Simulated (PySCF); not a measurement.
**IO4⁻ at other levels of theory**

What do other methods print for IO4⁻?

Computed with PySCF 2.14.0. Level: each script names its method and basis.

3 further runs of the same task are left out: 1 for a known fault of the program, 2 that didn't finish.

**1. The starting structure**

IO4⁻: 5 atoms, charge -1, spin multiplicity 1.

Bond lengths: I1–O2 1.784 Å, I1–O3 1.784 Å, I1–O4 1.784 Å, I1–O5 1.784 Å. Angles: O2–I1–O3 109.5°, O2–I1–O4 109.5°, O2–I1–O5 109.5°, O3–I1–O4 109.5°, O3–I1–O5 109.5°, O4–I1–O5 109.5°.

Geometry (Å):

```xyz
5

I     0.0000    0.0000    0.0000
O    -0.0017    1.4568   -1.0301
O     0.0000   -1.4568   -1.0301
O     1.4576    0.0008    1.0289
O    -1.4559   -0.0008    1.0313
```

**2. Base script**

input.py reads:

```python
from pyscf import gto, scf, tdscf

mol = gto.M(
    atom='I 0 0 0; O -0.0017 1.4568 -1.0301; O 0 -1.4568 -1.0301; O 1.4576 0.0008 1.0289; O -1.4559 -0.0008 1.0313',
    basis='x2c-svpall',
    charge=-1,
    spin=0,
    symmetry=True,
    verbose=4,
)
mf = scf.RHF(mol)
mf = mf.sfx2c1e()
mf.kernel()
td = tdscf.TDA(mf)
td.nstates = 4
td.kernel()
td.analyze()
mf.dip_moment()
print('orbital energies (hartree):', mf.mo_energy[..., max(0, mol.nelec[1]-3):mol.nelec[0]+3].round(4))
```

Launch:

```sh
$ OMP_NUM_THREADS=1 python input.py
```

The log of the run:

```text
PySCF version 2.14.0

[INPUT] verbose = 4
[INPUT] num. atoms = 5
[INPUT] num. electrons = 86
[INPUT] charge = -1
[INPUT] spin (= nelec alpha-beta = 2S) = 0
[INPUT] symmetry True subgroup None
[INPUT] Mole.unit = angstrom
[INPUT] Symbol           X                Y                Z      unit          X                Y                Z       unit  Magmom
[INPUT]  1 I      0.000000000000   0.000000000000   0.000000000000 AA    0.000000000000   0.000000000000   0.000000000000 Bohr   0.0
[INPUT]  2 O     -0.001700000000   1.456800000000  -1.030100000000 AA   -0.003212534412   2.752953018266  -1.946606880914 Bohr   0.0
[INPUT]  3 O      0.000000000000  -1.456800000000  -1.030100000000 AA    0.000000000000  -2.752953018266  -1.946606880914 Bohr   0.0
[INPUT]  4 O      1.457600000000   0.000800000000   1.028900000000 AA    2.754464799166   0.001511780900   1.944339209565 Bohr   0.0
[INPUT]  5 O     -1.455900000000  -0.000800000000   1.031300000000 AA   -2.751252264754  -0.001511780900   1.948874552264 Bohr   0.0

nuclear repulsion = 572.767649372328
point group symmetry = C1
symmetry origin: [0. 0. 0.]
symmetry axis x: [1. 0. 0.]
symmetry axis y: [0. 1. 0.]
symmetry axis z: [0. 0. 1.]
num. orbitals of irrep A = 92
number of shells = 15
number of NR pGTOs = 201
number of NR cGTOs = 92
basis = x2c-svpall
ecp = {}

******** <class 'pyscf.x2c.sfx2c1e.sfX2C1eRHF'> ********
method = sfX2C1eRHF
initial guess = minao
damping factor = 0
level_shift factor = 0
DIIS = <class 'pyscf.scf.diis.CDIIS'>
diis_start_cycle = 1
diis_space = 8
diis_damp = 0
SCF conv_tol = 1e-09
SCF conv_tol_grad = None
SCF max_cycles = 50
direct_scf = True
direct_scf_tol = 1e-13

******** <class 'pyscf.x2c.sfx2c1e.SpinFreeX2CHelper'> ********
approx = 1e
xuncontract = 1
Set gradient conv threshold to 3.16228e-05
Initial guess from minao.
init E= -7411.88573035255
  HOMO = -0.444420129166907  LUMO = -0.0953025766623377  gap/eV = 9.49997
cycle= 1 E= -7410.84182288225  delta_E= 1.04  |g|= 1.17  |ddm|= 3.61
  HOMO = -0.239450448774468  LUMO = 0.25735890412213  gap/eV = 13.51887
cycle= 2 E= -7410.97181053784  delta_E= -0.13  |g|= 0.86  |ddm|= 2.22
  HOMO = -0.300241457079616  LUMO = 0.26261702722427  gap/eV = 15.31616
cycle= 3 E= -7411.11950732473  delta_E= -0.148  |g|= 0.0557  |ddm|= 0.889
  HOMO = -0.295516463053063  LUMO = 0.278989997186956  gap/eV = 15.63312
cycle= 4 E= -7411.12108323247  delta_E= -0.00158  |g|= 0.0178  |ddm|= 0.113
  HOMO = -0.298501610748431  LUMO = 0.279610673173142  gap/eV = 15.73124
cycle= 5 E= -7411.12136327362  delta_E= -0.00028  |g|= 0.00618  |ddm|= 0.0528
  HOMO = -0.298230594344382  LUMO = 0.281665994244798  gap/eV = 15.77979
cycle= 6 E= -7411.1214010707  delta_E= -3.78e-05  |g|= 0.00141  |ddm|= 0.0201
  HOMO = -0.298419335616275  LUMO = 0.281795748698701  gap/eV = 15.78846
cycle= 7 E= -7411.12140257131  delta_E= -1.5e-06  |g|= 0.000265  |ddm|= 0.00472
  HOMO = -0.298409663401533  LUMO = 0.281851473954818  gap/eV = 15.78971
cycle= 8 E= -7411.12140260324  delta_E= -3.19e-08  |g|= 3.46e-05  |ddm|= 0.000756
  HOMO = -0.298408002791257  LUMO = 0.281849641618294  gap/eV = 15.78961
cycle= 9 E= -7411.12140260352  delta_E= -2.77e-10  |g|= 2.03e-05  |ddm|= 5.33e-05
  HOMO = -0.298407497234965  LUMO = 0.281848988932247  gap/eV = 15.78958
Extra cycle  E= -7411.12140260353  delta_E= -1.91e-11  |g|= 1.79e-05  |ddm|= 3.05e-05
converged SCF energy = -7411.12140260353

******** <class 'pyscf.tdscf.rhf.TDA'> for <class 'pyscf.x2c.sfx2c1e.sfX2C1eRHF'> ********
nstates = 4 singlet
deg_eia_thresh = 1.000e-03
wfnsym = None
conv_tol = 1e-05
eigh lindep = 1e-12
eigh level_shift = 0
eigh max_cycle = 100

Excitation energies (eV)
[6.17702951 6.1772035  6.17737531 7.00545557]

** Singlet excitation energies and oscillator strengths **
Excited State   1:    A      6.17703 eV    200.72 nm  f=0.0000
      36 -> 45       -0.11767
      37 -> 47        0.12453
      39 -> 47       -0.12794
      40 -> 46        0.15178
      43 -> 44       -0.60744
      43 -> 46        0.11677
Excited State   2:    A      6.17720 eV    200.71 nm  f=0.0000
      36 -> 46       -0.12024
      37 -> 46       -0.13951
      38 -> 47       -0.12507
      40 -> 45        0.12503
      42 -> 44       -0.60805
Excited State   3:    A      6.17738 eV    200.71 nm  f=0.0000
      36 -> 45       -0.13304
      37 -> 47       -0.11669
      38 -> 46       -0.15202
      39 -> 45        0.12779
      41 -> 44        0.60742
      41 -> 46        0.11654
Excited State   4:    A      7.00546 eV    176.98 nm  f=0.0000
      37 -> 44       -0.55795
      38 -> 45        0.11203
      39 -> 46       -0.12274
      40 -> 45        0.13444
      41 -> 47        0.18158
      42 -> 46       -0.20186
      43 -> 47        0.17925

** Transition electric dipole moments (AU) **
state          X           Y           Z        Dip. S.      Osc.
  1         0.0000     -0.0002     -0.0000      0.0000      0.0000
  2        -0.0000      0.0000     -0.0000      0.0000      0.0000
  3         0.0002      0.0000      0.0000      0.0000      0.0000
  4         0.0000      0.0000      0.0009      0.0000      0.0000

** Transition velocity dipole moments (imaginary part, AU) **
state          X           Y           Z        Dip. S.      Osc.
  1         0.0000     -0.0000     -0.0000      0.0000      0.0000
  2        -0.0000      0.0000      0.0000      0.0000      0.0000
  3         0.0000      0.0000      0.0000      0.0000      0.0000
  4         0.0000      0.0000      0.0002      0.0000      0.0000

** Transition magnetic dipole moments (imaginary part, AU) **
state          X           Y           Z
  1         0.2157      0.0019     -0.0090
  2        -0.0090     -0.0032     -0.2158
  3        -0.0021      0.2160     -0.0032
  4        -0.0000      0.0000     -0.0002
Dipole moment(X, Y, Z, Debye):  0.00000,  0.00000, -0.00008
orbital energies (hartree): [-0.2984 -0.2984 -0.2984  0.2818  0.3731  0.3731]
```

Run time: 28 s. Hardware: 1 thread of Arm Neoverse N1, shared host; peak memory 0.23 GiB.

Base result: E(SCF) = -7411.121403 Eh, 9 cycles, excitations 6.18, 6.18, 6.18, 7.01 eV.

The dipole of an ion depends on the origin.

**3. MP2**

Variant 1 changes step after the SCF: tda → mp2; frozen orbitals: none → 22.

input.py, as its differences from that of step 2:

```diff
@@ -1,2 +1,2 @@
-from pyscf import gto, scf, tdscf
+from pyscf import gto, scf, mp
 
@@ -13,6 +13,3 @@
 mf.kernel()
-td = tdscf.TDA(mf)
-td.nstates = 4
-td.kernel()
-td.analyze()
+mp.MP2(mf, frozen=22).kernel()
 mf.dip_moment()
```

Launch:

```sh
$ OMP_NUM_THREADS=1 python input.py
```

The log of the run:

```text
PySCF version 2.14.0

[INPUT] verbose = 4
[INPUT] num. atoms = 5
[INPUT] num. electrons = 86
[INPUT] charge = -1
[INPUT] spin (= nelec alpha-beta = 2S) = 0
[INPUT] symmetry True subgroup None
[INPUT] Mole.unit = angstrom
[INPUT] Symbol           X                Y                Z      unit          X                Y                Z       unit  Magmom
[INPUT]  1 I      0.000000000000   0.000000000000   0.000000000000 AA    0.000000000000   0.000000000000   0.000000000000 Bohr   0.0
[INPUT]  2 O     -0.001700000000   1.456800000000  -1.030100000000 AA   -0.003212534412   2.752953018266  -1.946606880914 Bohr   0.0
[INPUT]  3 O      0.000000000000  -1.456800000000  -1.030100000000 AA    0.000000000000  -2.752953018266  -1.946606880914 Bohr   0.0
[INPUT]  4 O      1.457600000000   0.000800000000   1.028900000000 AA    2.754464799166   0.001511780900   1.944339209565 Bohr   0.0
[INPUT]  5 O     -1.455900000000  -0.000800000000   1.031300000000 AA   -2.751252264754  -0.001511780900   1.948874552264 Bohr   0.0

nuclear repulsion = 572.767649372328
point group symmetry = C1
symmetry origin: [0. 0. 0.]
symmetry axis x: [1. 0. 0.]
symmetry axis y: [0. 1. 0.]
symmetry axis z: [0. 0. 1.]
num. orbitals of irrep A = 92
number of shells = 15
number of NR pGTOs = 201
number of NR cGTOs = 92
basis = x2c-svpall
ecp = {}

******** <class 'pyscf.x2c.sfx2c1e.sfX2C1eRHF'> ********
method = sfX2C1eRHF
initial guess = minao
damping factor = 0
level_shift factor = 0
DIIS = <class 'pyscf.scf.diis.CDIIS'>
diis_start_cycle = 1
diis_space = 8
diis_damp = 0
SCF conv_tol = 1e-09
SCF conv_tol_grad = None
SCF max_cycles = 50
direct_scf = True
direct_scf_tol = 1e-13

******** <class 'pyscf.x2c.sfx2c1e.SpinFreeX2CHelper'> ********
approx = 1e
xuncontract = 1
Set gradient conv threshold to 3.16228e-05
Initial guess from minao.
init E= -7411.88573035255
  HOMO = -0.444420129166907  LUMO = -0.0953025766623377  gap/eV = 9.49997
cycle= 1 E= -7410.84182288225  delta_E= 1.04  |g|= 1.17  |ddm|= 3.61
  HOMO = -0.239450448774468  LUMO = 0.25735890412213  gap/eV = 13.51887
cycle= 2 E= -7410.97181053784  delta_E= -0.13  |g|= 0.86  |ddm|= 2.22
  HOMO = -0.300241457079616  LUMO = 0.26261702722427  gap/eV = 15.31616
cycle= 3 E= -7411.11950732473  delta_E= -0.148  |g|= 0.0557  |ddm|= 0.889
  HOMO = -0.295516463053063  LUMO = 0.278989997186956  gap/eV = 15.63312
cycle= 4 E= -7411.12108323247  delta_E= -0.00158  |g|= 0.0178  |ddm|= 0.113
  HOMO = -0.298501610748431  LUMO = 0.279610673173142  gap/eV = 15.73124
cycle= 5 E= -7411.12136327362  delta_E= -0.00028  |g|= 0.00618  |ddm|= 0.0528
  HOMO = -0.298230594344382  LUMO = 0.281665994244798  gap/eV = 15.77979
cycle= 6 E= -7411.1214010707  delta_E= -3.78e-05  |g|= 0.00141  |ddm|= 0.0201
  HOMO = -0.298419335616275  LUMO = 0.281795748698701  gap/eV = 15.78846
cycle= 7 E= -7411.12140257131  delta_E= -1.5e-06  |g|= 0.000265  |ddm|= 0.00472
  HOMO = -0.298409663401533  LUMO = 0.281851473954818  gap/eV = 15.78971
cycle= 8 E= -7411.12140260324  delta_E= -3.19e-08  |g|= 3.46e-05  |ddm|= 0.000756
  HOMO = -0.298408002791257  LUMO = 0.281849641618294  gap/eV = 15.78961
cycle= 9 E= -7411.12140260352  delta_E= -2.77e-10  |g|= 2.03e-05  |ddm|= 5.33e-05
  HOMO = -0.298407497234965  LUMO = 0.281848988932247  gap/eV = 15.78958
Extra cycle  E= -7411.12140260353  delta_E= -1.91e-11  |g|= 1.79e-05  |ddm|= 3.05e-05
converged SCF energy = -7411.12140260353

******** <class 'pyscf.mp.mp2.RMP2'> ********
nocc = 21, nmo = 70
frozen orbitals 22
E(RMP2) = -7412.0328040946  E_corr = -0.911401491062875
E(SCS-RMP2) = -7411.98913340229  E_corr = -0.867730798759004
E_corr(same-spin) = -0.26071268136513
E_corr(oppo-spin) = -0.650688809697745
Dipole moment(X, Y, Z, Debye):  0.00000,  0.00000, -0.00008
orbital energies (hartree): [-0.2984 -0.2984 -0.2984  0.2818  0.3731  0.3731]
```

It took 5.3 s on 1 thread of Arm Neoverse N1, shared host; peak memory 0.23 GiB.

Result: E(SCF) = -7411.121403 Eh (no change), 9 cycles, E(MP2) − E(SCF) = -0.91140 Eh.

[end of part 1 of 2]
